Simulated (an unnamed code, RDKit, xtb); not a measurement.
**C4H10FNSi: which of the isomers drawn lies lowest?**

Which of a sample of isomers of C4H10FNSi is the most stable in the gas at 298.15 K, and what are its properties? The sample is small against all isomers, and the most stable one of this formula need not be in it.

Plan: many cheap relaxations first (GFN2-xTB), then density-functional screening, relaxation at r2SCAN-D4/def2-SVP, vibrations (at GFN2-xTB) and a final energy. The numbers are computed, not measured.

## 1. Drawing up candidates

Isomers were taken from a list of plausible structures; this is a sample, not all of them. That gives 14 candidates.

```
label                    SMILES     spin
 c086          CN([SiH2]F)C1CC1  singlet
 c151       FC[C@@H]1CC[SiH2]N1  singlet
 c153       FC[C@@H]1CCN[SiH2]1  singlet
 c208       C=CC[C@H](F)[SiH2]N  singlet
 c564       F[C@@H]1CNC[SiH2]C1  singlet
 c629           C=C[Si@H](F)CCN  singlet
 c658            N[Si]1(F)CCCC1  singlet
 c758     C[Si@@H]1C[C@H](F)CN1  singlet
 c797  N[SiH2][C@H]1C[C@H](F)C1  singlet
 c864       F[C@@H]1CC[SiH2]NC1  singlet
 c927            F[SiH2]N1CCCC1  singlet
 c943           C=N[Si](C)(C)CF  singlet
 c961       F[C@@H]1CCN[SiH2]C1  singlet
 c987           C=C(F)CCN[SiH3]  singlet
```

Candidates are built by distance geometry, with a force field where one applies, in up to four conformers (letters a to d).

## 2. Search with GFN2-xTB

All 41 starts are relaxed the same way. One of them, c086a (taken from a list of plausible isomers, embedded by distance geometry and MMFF94), in full:

start.xyz

```xyz
17
c086a
C     -0.827610    -1.290639    -0.529998
C      1.464977    -0.715469     0.078599
C      2.337106     0.436792     0.491384
C      1.912667     0.246791    -0.957315
F     -0.135742    -2.543438     2.434514
N      0.043377    -0.671494     0.492802
Si    -0.411310    -0.991730     2.185271
H     -0.601977    -0.846925    -1.511957
H     -0.648223    -2.373932    -0.628642
H     -1.846291    -1.094539    -0.346107
H     -1.861286    -0.696607     2.413644
H      0.453303    -0.176104     3.052445
H      1.920675    -1.701027     0.116208
H      3.378152     0.221528     0.745129
H      1.952292     1.295195     0.998320
H      2.654256    -0.106484    -1.660443
H      1.198158     0.970257    -1.403269
```

Started as:

```
xtb start.xyz --gfn 2 --opt
```

What it wrote, shortened:

```text
* xtb version 6.7.1
[...]
          :  # basis functions                  44          :
[...]
          :  # electrons                        42          :
[...]
          :  Hamiltonian                  GFN2-xTB          :
[...]
          :  net charge                          0          :
          :  unpaired electrons                  0          :
[...]
   *** convergence criteria satisfied after 13 iterations ***
[...]
   *** GEOMETRY OPTIMIZATION CONVERGED AFTER 45 ITERATIONS ***
[...]
   *** convergence criteria satisfied after 3 iterations ***
[...]
         ::                     SUMMARY                     ::
         :::::::::::::::::::::::::::::::::::::::::::::::::::::
         :: total energy             -23.117910231770 Eh    ::
         :: gradient norm              0.000584215267 Eh/a0 ::
         :: HOMO-LUMO gap              5.036945608731 eV    ::
         ::.................................................::
         :: SCC energy               -23.380539593680 Eh    ::
         :: -> isotropic ES            0.035003212752 Eh    ::
         :: -> anisotropic ES          0.003812771009 Eh    ::
         :: -> anisotropic XC          0.007768065649 Eh    ::
         :: -> dispersion             -0.011798936527 Eh    ::
         :: repulsion energy           0.262629361910 Eh    ::
         :: add. restraining           0.000000000000 Eh    ::
         :: total charge              -0.000000000000 e     ::
         :::::::::::::::::::::::::::::::::::::::::::::::::::::
[...]
        21        2.0000           -0.3602235              -9.8022 (HOMO)
        22                         -0.1751192              -4.7652 (LUMO)
[...]
     #   Z          covCN         q      C6AA      α(0)
     1   6 C        3.738    -0.030    21.198     6.570
     2   6 C        3.851     0.041    19.855     6.338
     3   6 C        3.806    -0.079    22.012     6.679
     4   6 C        3.805    -0.078    21.978     6.674
     5   9 F        0.705    -0.295    12.279     4.138
     6   7 N        2.637    -0.243    26.333     7.621
     7  14 Si       3.445     0.556   101.905    19.690
     8   1 H        0.924     0.027     2.625     2.534
     9   1 H        0.924     0.033     2.542     2.493
    10   1 H        0.925     0.052     2.294     2.369
    11   1 H        0.918    -0.075     4.758     3.412
    12   1 H        0.921    -0.079     4.866     3.450
    13   1 H        0.925     0.024     2.671     2.556
    14   1 H        0.926     0.040     2.443     2.444
[...]
     #   Z sym  total        # sym  WBO       # sym  WBO       # sym  WBO
 ---------------------------------------------------------------------------
     1   6 C    3.980 --     6 N    1.020    10 H    0.988     8 H    0.980
                             9 H    0.979
     2   6 C    3.939 --     6 N    1.038     3 C    0.982    13 H    0.961
                             4 C    0.955
     3   6 C    3.945 --     2 C    0.982    15 H    0.982    14 H    0.980
                             4 C    0.976
     4   6 C    3.939 --    17 H    0.981    16 H    0.981     3 C    0.976
                             2 C    0.955
     5   9 F    1.151 --     7 Si   1.054
     6   7 N    3.340 --     7 Si   1.115     2 C    1.038     1 C    1.020
     7  14 Si   3.941 --     6 N    1.115     5 F    1.054    12 H    0.881
                            11 H    0.879
     8   1 H    0.999 --     1 C    0.980
[...]
molecular dipole:
                 x           y           z       tot (Debye)
 q only:        0.498       0.389      -0.283
   full:        0.623       0.433      -0.547       2.377
molecular quadrupole (traceless):
[...]
          | TOTAL ENERGY              -23.117910231770 Eh   |
          | GRADIENT NORM               0.000584215267 Eh/α |
          | HOMO-LUMO GAP               5.036945608731 eV   |
           -------------------------------------------------
[...]
```

## 3. The minima found

41 of the 41 relaxations converged; 3 ended on a minimum already found. 38 distinct structures remain, the lowest 22 here:

```
label  start              SMILES after     spin  energy (kcal/mol)
c927c  drawn            F[SiH2]N1CCCC1  singlet                0.0
c927b  drawn            F[SiH2]N1CCCC1  singlet                0.3
c927a  drawn            F[SiH2]N1CCCC1  singlet                1.2
c658b  drawn            N[Si]1(F)CCCC1  singlet               21.8
c658a  drawn            N[Si]1(F)CCCC1  singlet               22.2
c086a  drawn          CN([SiH2]F)C1CC1  singlet               22.4
c086b  drawn          CN([SiH2]F)C1CC1  singlet               23.2
c086c  drawn          CN([SiH2]F)C1CC1  singlet               23.5
c086d  drawn          CN([SiH2]F)C1CC1  singlet               23.7
c961a  drawn       F[C@@H]1CCN[SiH2]C1  singlet               47.9
c864a  drawn       F[C@@H]1CC[SiH2]NC1  singlet               48.5
c151b  drawn       FC[C@@H]1CC[SiH2]N1  singlet               50.1
c151a  drawn       FC[C@@H]1CC[SiH2]N1  singlet               50.4
c153c  drawn       FC[C@@H]1CCN[SiH2]1  singlet               51.3
c153d  drawn       FC[C@@H]1CCN[SiH2]1  singlet               51.4
c153a  drawn       FC[C@@H]1CCN[SiH2]1  singlet               51.4
c153b  drawn       FC[C@@H]1CCN[SiH2]1  singlet               51.6
c758c  drawn     C[Si@@H]1C[C@H](F)CN1  singlet               55.5
c758b  drawn     C[Si@@H]1C[C@H](F)CN1  singlet               55.8
c797a  drawn  N[SiH2][C@H]1C[C@H](F)C1  singlet               65.8
c629c  drawn           C=C[Si@H](F)CCN  singlet               66.3
c629d  drawn           C=C[Si@H](F)CCN  singlet               66.6
```

## 4. Screening with a density functional

A choice of the minima (the low ones first, few conformers of a pattern, up to a cap) and the lowest that fell apart get a single point at r2SCAN-D4/def2-SVP on the tight-binding geometry, and one at HF/STO-3G for comparison. The lowest singlets are also tried as triplets at the same geometry (label ending in t). Within 30 kcal/mol but not screened, among others: c927a, c086c, c086d. The first, c927c:

input.yaml

```yaml
basis:
  gaussian:
    orbitals: def2-SVP
crystal:
  periodic: [false, false, false]
  atoms:
    - {symbol: C, position_ang: [-1.899141, 0.846733, 0.947859]}
    - {symbol: C, position_ang: [-1.062033, 1.839754, 0.125014]}
    - {symbol: C, position_ang: [0.386677, 1.352380, 0.312470]}
    - {symbol: C, position_ang: [0.250963, 0.123505, 1.227164]}
    - {symbol: F, position_ang: [-3.029852, -1.982055, 0.310616]}
    - {symbol: N, position_ang: [-1.096359, -0.357464, 1.018117]}
    - {symbol: Si, position_ang: [-1.444121, -1.775141, 0.129578]}
    - {symbol: H, position_ang: [-0.767014, -2.879424, 0.789198]}
    - {symbol: H, position_ang: [-1.279640, -1.756819, -1.324024]}
    - {symbol: H, position_ang: [-2.040113, 1.229576, 1.966407]}
    - {symbol: H, position_ang: [-2.875793, 0.644538, 0.514640]}
    - {symbol: H, position_ang: [-1.349438, 1.795512, -0.924956]}
    - {symbol: H, position_ang: [-1.201851, 2.861011, 0.474077]}
    - {symbol: H, position_ang: [1.023415, 2.112778, 0.760832]}
    - {symbol: H, position_ang: [0.822668, 1.062901, -0.643341]}
    - {symbol: H, position_ang: [0.357755, 0.425860, 2.276593]}
    - {symbol: H, position_ang: [0.984497, -0.650922, 1.011862]}
magnetization:
  spin_polarized: false
hamiltonian:
  xc: r2scan
  dispersion: d4
scf:
  lower_state_search: off
```

Started as:

```
dft run input.yaml --threads 2 --pin off --max-ram 5220MiB --events-out events.jsonl --progress --plain --runs-dir runs
```

What it wrote, shortened:

```text
Warning: RAYON_NUM_THREADS=2 ignored (pool sized by the plan → 2); use --threads N
Functional definition: r2SCAN
  name "r2SCAN"
[...]
1728 factors; their error is unknown
[...]
mean field -16383.16911496 eV, -602.0703600639 hartree, gradient 1.9e-6 eV, S^2 0.000000; 0 other end points of the search recorded, 0 dependent functions left out
reference -16383.16912666 eV, -602.0703604938 hartree; 32, 32 occupied and 120, 120 virtual orbitals, 1728 factors
Total energy: -16383.28083380 eV, -602.0744656557 hartree
Checks for a lower state left out: stability, starts, cluster_reference, orbital_swaps, neighbouring_geometries, increment
```

Wall time 4.2 s (2 threads of Intel Xeon at 2.70GHz, shared host).

Relative energies in kcal/mol, each column from its lowest structure that stays in one piece:

```
 label            SMILES     spin  GFN2-xTB  HF/STO-3G  r2SCAN-D4/def2-SVP
 c658a    N[Si]1(F)CCCC1  singlet      22.2        0.0                 0.0
 c658b    N[Si]1(F)CCCC1  singlet      21.8        1.3                 2.0
 c927b    F[SiH2]N1CCCC1  singlet       0.3       21.5                30.2
 c927c    F[SiH2]N1CCCC1  singlet       0.0       24.1                31.8
 c086b  CN([SiH2]F)C1CC1  singlet      23.2       63.6                51.7
 c086a  CN([SiH2]F)C1CC1  singlet      22.4       65.9                53.5
c927bt    F[SiH2]N1CCCC1  triplet         –          –               154.5
c658at    N[Si]1(F)CCCC1  triplet         –          –               157.8
```

Measured from c658a, GFN2-xTB misplaces c927c by 54 kcal/mol against r2SCAN-D4/def2-SVP, so minima dropped on its energies alone could hide the lowest isomer.

## 5. Relaxing the best candidates

3 candidates are relaxed at r2SCAN-D4/def2-SVP (chosen among the lowest in one piece, one conformer a pattern). The first, c658a:

input.yaml

```yaml
crystal:
  periodic: [false, false, false]
  atoms:
    - {symbol: C, position_ang: [-0.360833, -0.047094, 1.148445]}
    - {symbol: C, position_ang: [0.912708, -0.855142, 1.424626]}
    - {symbol: C, position_ang: [2.103015, -0.099227, 0.835177]}
    - {symbol: C, position_ang: [1.782150, 0.247428, -0.623786]}
    - {symbol: F, position_ang: [-0.272503, 2.299229, -0.549475]}
    - {symbol: "N", position_ang: [-0.984472, -0.058969, -1.824545]}
    - {symbol: Si, position_ang: [-0.061931, 0.676755, -0.575898]}
    - {symbol: H, position_ang: [-0.709491, 0.097230, -2.780787]}
    - {symbol: H, position_ang: [-1.988782, -0.042480, -1.751693]}
    - {symbol: H, position_ang: [-1.242650, -0.676288, 1.240298]}
    - {symbol: H, position_ang: [-0.457133, 0.750771, 1.884956]}
    - {symbol: H, position_ang: [1.051293, -1.029202, 2.493457]}
    - {symbol: H, position_ang: [0.832666, -1.826097, 0.931772]}
    - {symbol: H, position_ang: [3.018730, -0.688294, 0.914155]}
    - {symbol: H, position_ang: [2.248712, 0.824884, 1.398934]}
    - {symbol: H, position_ang: [1.965787, -0.620844, -1.254918]}
    - {symbol: H, position_ang: [2.426005, 1.048067, -0.980924]}
basis:
  gaussian:
    orbitals: def2-SVP
hamiltonian:
  xc: {name: r2SCAN}
  dispersion: d4
scf:
  lower_state_search: "off"
relax:
  f_tol: 0.006
```

Started as:

```
dft run input.yaml --threads 2 --pin off --max-ram 5220MiB --events-out events.jsonl --progress --plain --runs-dir runs
```

What it wrote, shortened:

```text
Warning: RAYON_NUM_THREADS=2 ignored (pool sized by the plan → 2); use --threads N
[...]
[... 2 set-up lines as earlier in the session ...]
[...]
1728 factors; their error is unknown
[...]
mean field -16384.55023609 eV, -602.1211153291 hartree, gradient 5.7e-6 eV, S^2 0.000000; 0 other end points of the search recorded, 0 dependent functions left out
[...]
reference -16384.55024762 eV, -602.1211157531 hartree; 32, 32 occupied and 120, 120 virtual orbitals, 1728 factors
relax step   1: F+E_penalty+E_count = -16384.66016535 eV  Δ(F+E_penalty+E_count) = +0.000e0 eV  max|allowed force component| = 5.061e-1 eV/Å  Δτ_max = 0.0000 Å  (19 SCF iters, accepted)
[...]
relax step   6: F+E_penalty+E_count = -16384.72179303 eV  Δ(F+E_penalty+E_count) = -7.587e-5 eV  max|allowed force component| = 5.609e-3 eV/Å  Δτ_max = 0.0096 Å  (21 SCF iters, accepted)
[...]
Atom 8 at    -1.979818    -0.074306    -1.746521 Å, force    -0.000544     0.001005     0.000218 eV/Å
Atom 9 at    -1.295375    -0.644884     1.244892 Å, force    -0.000192    -0.000157     0.000214 eV/Å
Atom 10 at    -0.462069     0.789690     1.878207 Å, force    -0.000032    -0.000259    -0.000613 eV/Å
Atom 11 at     1.047133    -1.066965     2.495423 Å, force    -0.000369    -0.000370    -0.000168 eV/Å
Atom 12 at     0.819384    -1.842754     0.920039 Å, force     0.000315     0.000063    -0.000130 eV/Å
Atom 13 at     3.034867    -0.694110     0.915177 Å, force    -0.000051    -0.000170     0.000502 eV/Å
Atom 14 at     2.267877     0.820846     1.414969 Å, force    -0.000143    -0.000385     0.000002 eV/Å
Atom 15 at     1.944724    -0.602120    -1.294684 Å, force     0.000654     0.000093     0.000031 eV/Å
Atom 16 at     2.423500     1.087028    -1.013562 Å, force    -0.000283     0.000485     0.000055 eV/Å
Dipole moment:    -0.084404    -0.273784    -0.163770 e Å
Checks for a lower state left out: stability, starts, cluster_reference, orbital_swaps, neighbouring_geometries, increment
```

It took 29 s on 2 threads of Intel Xeon at 2.70GHz, shared host.

Energy change by step (eV): 0.0000, -0.0552, -0.0610, -0.0614, -0.0616, -0.0616, -0.0616.

After the run. Some bond lengths: C1–C2 1.546 Å, C2–C3 1.539 Å, C3–C4 1.547 Å, C1–Si7 1.879 Å, C4–Si7 1.879 Å, F5–Si7 1.644 Å, N6–Si7 1.720 Å, N6–H8 1.016 Å, N6–H9 1.016 Å, C1–H10 1.102 Å, C1–H11 1.105 Å, C2–H12 1.104 Å, C2–H13 1.106 Å, C3–H14 1.103 Å, C3–H15 1.106 Å, C4–H16 1.105 Å. Some angles: C1–C2–C3 108.7°, C2–C1–Si7 102.2°, C2–C3–C4 108.7°, C3–C4–Si7 102.2°, C1–Si7–C4 97.6°, C1–Si7–F5 109.4°, C1–Si7–N6 113.8°, C4–Si7–F5 109.9°, C4–Si7–N6 113.4°, F5–Si7–N6 111.9°.

## 6. The relaxed candidates

```
label     spin  r2SCAN-D4/def2-SVP (kcal/mol)  r2SCAN-D4/def2-SVP, relaxed (kcal/mol)  time
c658a  singlet                            0.0                                     0.0  29 s
c927b  singlet                           30.2                                    26.4  86 s
c086b  singlet                           51.7                                    48.0  89 s
```

c658a: Some bond lengths: C1–C2 1.546 Å, C2–C3 1.539 Å, C3–C4 1.547 Å, C1–Si7 1.879 Å, C4–Si7 1.879 Å, F5–Si7 1.644 Å, N6–Si7 1.720 Å, N6–H8 1.016 Å, N6–H9 1.016 Å, C1–H10 1.102 Å, C1–H11 1.105 Å, C2–H12 1.104 Å, C2–H13 1.106 Å, C3–H14 1.103 Å, C3–H15 1.106 Å, C4–H16 1.105 Å. Some angles: C1–C2–C3 108.7°, C2–C1–Si7 102.2°, C2–C3–C4 108.7°, C3–C4–Si7 102.2°, C1–Si7–C4 97.6°, C1–Si7–F5 109.4°, C1–Si7–N6 113.8°, C4–Si7–F5 109.9°, C4–Si7–N6 113.4°, F5–Si7–N6 111.9°.

c927b: Some bond lengths: C1–C2 1.527 Å, C2–C3 1.530 Å, C3–C4 1.535 Å, C1–N6 1.467 Å, C4–N6 1.475 Å, F5–Si7 1.635 Å, N6–Si7 1.710 Å, Si7–H8 1.487 Å, Si7–H9 1.487 Å, C1–H10 1.103 Å, C1–H11 1.110 Å, C2–H12 1.101 Å, C2–H13 1.104 Å, C3–H14 1.101 Å, C3–H15 1.104 Å, C4–H16 1.105 Å. Some angles: C1–C2–C3 101.8°, C2–C1–N6 103.4°, C2–C3–C4 103.2°, C3–C4–N6 104.4°, C1–N6–C4 110.4°, C1–N6–Si7 125.0°, C4–N6–Si7 124.2°, F5–Si7–N6 113.8°, C1–C2–H12 113.0°, C1–C2–H13 109.8°.

c086b: Some bond lengths: C2–C3 1.509 Å, C2–C4 1.504 Å, C3–C4 1.506 Å, C1–N6 1.452 Å, C2–N6 1.436 Å, F5–Si7 1.637 Å, N6–Si7 1.717 Å, C1–H8 1.106 Å, C1–H9 1.100 Å, C1–H10 1.107 Å, Si7–H11 1.485 Å, Si7–H12 1.487 Å, C2–H13 1.102 Å, C3–H14 1.094 Å, C3–H15 1.094 Å, C4–H16 1.095 Å. Some angles: C2–C3–C4 59.9°, C3–C2–C4 60.0°, C3–C2–N6 119.5°, C4–C2–N6 119.7°, C2–C4–C3 60.2°, C1–N6–C2 114.7°, C1–N6–Si7 124.5°, C2–N6–Si7 120.8°, F5–Si7–N6 112.5°, C2–C3–H14 116.7°.

## 7. Vibrations and thermal terms

The lowest few in one piece go on as finalists. In this search the thermal terms come from GFN2-xTB at its own nearest minimum. The first, c658a:

start.xyz

```xyz
17
c658a
C     -0.379626    -0.039705     1.152618
C      0.903307    -0.860323     1.420995
C      2.106640    -0.103690     0.829790
C      1.786527     0.271161    -0.636797
F     -0.262378     2.302411    -0.516645
N     -0.965200    -0.066945    -1.806245
Si    -0.047462     0.672606    -0.553750
H     -0.678759     0.052786    -2.774113
H     -1.979818    -0.074306    -1.746521
H     -1.295375    -0.644884     1.244892
H     -0.462069     0.789690     1.878207
H      1.047133    -1.066965     2.495423
H      0.819384    -1.842754     0.920039
H      3.034867    -0.694110     0.915177
H      2.267877     0.820846     1.414969
H      1.944724    -0.602120    -1.294684
H      2.423500     1.087028    -1.013562
```

Started as:

```
xtb start.xyz --gfn 2 --ohess tight
```

What it wrote, shortened:

```text
* xtb version 6.7.1
[...]
          :  # basis functions                  44          :
[...]
          :  # electrons                        42          :
[...]
          :  Hamiltonian                  GFN2-xTB          :
[...]
          :  net charge                          0          :
          :  unpaired electrons                  0          :
[...]
   *** convergence criteria satisfied after 12 iterations ***
[...]
   *** GEOMETRY OPTIMIZATION CONVERGED AFTER 7 ITERATIONS ***
[...]
   *** convergence criteria satisfied after 3 iterations ***
[...]
         ::                     SUMMARY                     ::
         :::::::::::::::::::::::::::::::::::::::::::::::::::::
         :: total energy             -23.118286403548 Eh    ::
         :: gradient norm              0.000125710450 Eh/a0 ::
         :: HOMO-LUMO gap              6.688752173398 eV    ::
         ::.................................................::
         :: SCC energy               -23.381898409446 Eh    ::
         :: -> isotropic ES            0.044107576529 Eh    ::
         :: -> anisotropic ES          0.004942972331 Eh    ::
         :: -> anisotropic XC          0.006660248274 Eh    ::
         :: -> dispersion             -0.011613564089 Eh    ::
         :: repulsion energy           0.263612005898 Eh    ::
         :: add. restraining           0.000000000000 Eh    ::
         :: total charge               0.000000000000 e     ::
         :::::::::::::::::::::::::::::::::::::::::::::::::::::
[...]
        21        2.0000           -0.3845318             -10.4636 (HOMO)
        22                         -0.1387244              -3.7749 (LUMO)
[...]
molecular dipole:
                 x           y           z       tot (Debye)
 q only:       -0.350      -0.439      -0.509
   full:       -0.186      -0.500      -0.338       1.605
molecular quadrupole (traceless):
[...]
          | TOTAL ENERGY              -23.118286403551 Eh   |
          | TOTAL ENTHALPY            -22.968965071076 Eh   |
          | TOTAL FREE ENERGY         -23.011818140653 Eh   |
          | GRADIENT NORM               0.000125703574 Eh/α |
[...]
```

## 8. Thermal terms of the finalists

As xtb prints them, at 298.15 K, with its own treatment of low modes:

```
label            SMILES     spin  lowest mode (cm⁻¹)  zero-point (kcal/mol)  G − E (kcal/mol)
c658a    N[Si]1(F)CCCC1  singlet                  78                   87.6              66.8
c927b    F[SiH2]N1CCCC1  singlet                  30                   85.4              64.4
c086b  CN([SiH2]F)C1CC1  singlet                  30                   83.8              62.3
```

(Part 1 of 2 ends here.)
